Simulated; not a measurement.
# CrSBr (Pmmn): magnetic orders compared

An exercise on one series of results from a longer session: the logs are not shown, and one member is left open.

Program: an electronic-structure code. Level of theory: DFT r²SCAN, scalar-relativistic, plane waves, PAW. These are calculated values, not measurements.

The runs add the D3(BJ) dispersion term to the functional named.

## The starting structure

The structure is orthorhombic, space group Pmmn (No. 59). The conventional cell has a = 3.522 Å, b = 4.738 Å, c = 7.930 Å, α = 90.00°, β = 90.00°, γ = 90.00°. Cr (site symmetry mm2) has 4 S at 2.39 to 2.40 Å and 2 Br at 2.50 Å as nearest neighbours. S (site symmetry mm2) has 4 Cr at 2.39 to 2.40 Å as nearest neighbours. Br (site symmetry mm2) has 2 Cr at 2.50 Å as nearest neighbours.

Structure file:

```cif
data_structure
_symmetry_space_group_name_H-M 'Pmmn:1'
_symmetry_Int_Tables_number 59
_cell_length_a 3.5217
_cell_length_b 4.7377
_cell_length_c 7.9303
_cell_angle_alpha 90.000
_cell_angle_beta 90.000
_cell_angle_gamma 90.000
_cell_volume 132.32
loop_
_atom_site_label
_atom_site_type_symbol
_atom_site_symmetry_multiplicity
_atom_site_Wyckoff_symbol
_atom_site_fract_x
_atom_site_fract_y
_atom_site_fract_z
_atom_site_occupancy
Cr1 Cr 2 b 0.50000 0.00000 0.87272 1
S1 S 2 a 0.50000 0.50000 0.92413 1
Br1 Br 2 a 0.00000 0.00000 0.64869 1
```

This cell comes from an earlier session at r²SCAN: 22.053 Å³/atom at 0.03 GPa, on a 8×6×4 mesh.

The first run:

Contents of input.yaml:

```yaml
crystal:
  lattice:
    - [-3.5216917648, 0.0, 0.0]
    - [0.0, 0.0, -7.9303019652]
    - [0.0, -9.4754817259, 0.0]
  atoms:
    - { symbol: Cr, position: [-0.5, -0.8727167138, 0.0], spin: 3.0 }
    - { symbol: Cr, position: [0.0, -0.1272832862, -0.25], spin: 3.0 }
    - { symbol: S, position: [-0.5, -0.924128899, -0.25] }
    - { symbol: S, position: [0.0, -0.075871101, 0.0] }
    - { symbol: Br, position: [0.0, -0.648694307, 0.0] }
    - { symbol: Br, position: [-0.5, -0.351305693, -0.25] }
    - { symbol: Cr, position: [-0.5, -0.8727167138, 0.5], spin: -3.0 }
    - { symbol: Cr, position: [0.0, -0.1272832862, 0.25], spin: -3.0 }
    - { symbol: S, position: [-0.5, -0.924128899, 0.25] }
    - { symbol: S, position: [0.0, -0.075871101, 0.5] }
    - { symbol: Br, position: [0.0, -0.648694307, 0.5] }
    - { symbol: Br, position: [-0.5, -0.351305693, 0.25] }
basis:
  ecutwfc: 500
  ecutrho_ratio: 4
kpoints:
  mp_grid: { grid: [6, 4, 4] }
hamiltonian:
  xc: r2scan
  dispersion: d3bj
scf:
  occupations: { method: gaussian, width: 0.05 }
  lower_state_search: "off"
output:
  forces: true
  stress: true
  eigenvalues: true
  populations: true
magnetization:
  spin_polarized: true
```

Launch:

```
> dft run input.yaml --threads 8 --pin off --max-ram 22528MiB --backend cpu --events-out ev --progress --plain --runs-dir out
```

Among the steps run: Antiferromagnetic, propagation vector (0, 1/2, 0); Antiferromagnetic, in the cell as typed; Antiferromagnetic, propagation vector (0, 0, 1/2); No spin polarisation.

One of the session's tables, all rows but one given; the rest of the session is left out.

| order | above the lowest (meV/atom) | largest moment (μB) | pressure (GPa) | gap on the mesh (eV) |
| --- | --- | --- | --- | --- |
| ferromagnetic | 0.0 | 2.78 | 0.0 | 0.91 |
| antiferromagnetic, propagation vector (0, 1/2, 0) | 14.2 | 2.74 | 0.1 | 1.72 |
| antiferromagnetic, in the cell as typed | ? | ? | ? | ? |
| antiferromagnetic, propagation vector (0, 0, 1/2) | 0.3 | 2.78 | 0.0 | 1.07 |
| no spin polarisation | 792.9 | 0.00 | -6.4 | 0.00 |

Estimate the missing values for antiferromagnetic, in the cell as typed.

As computed: above the lowest (meV/atom): 18.0; largest moment (μB): 2.71; pressure (GPa): 0.1; gap on the mesh (eV): 1.10. In the column «above the lowest (meV/atom)» it lies between antiferromagnetic, propagation vector (0, 1/2, 0) (14.2) and no spin polarisation (792.9).

The first row is the run of the earlier session that started with parallel moments (-2361.7020 eV/atom).

The work goes on in this order: antiferromagnetic, propagation vector (0, 1/2, 0), as the task asked, though it isn't the lowest.

Caveats from the session: Only these orders were tried, at zero temperature; the one found in experiment may not be among them. Warnings in the runs' records: dispersion switch in reach, dispersion damping borrowed, stability check not made, relaxed geometry near dispersion switch.

Wall time of the runs, where recorded: r2SCAN+D3(BJ) single point (4 runs, 6 to 12 atoms), 4 to 25 s each; r2SCAN+D3(BJ) fixed-volume relaxation (6 atoms), 65 s; r2SCAN+D3(BJ) cell relaxation (12 atoms), 2.1 min. They ran on 8 threads of Intel Xeon 6975P-C (Granite Rapids). The times give a sense of scale, and aren't a controlled comparison. The hosts were shared, and the program was a development build.
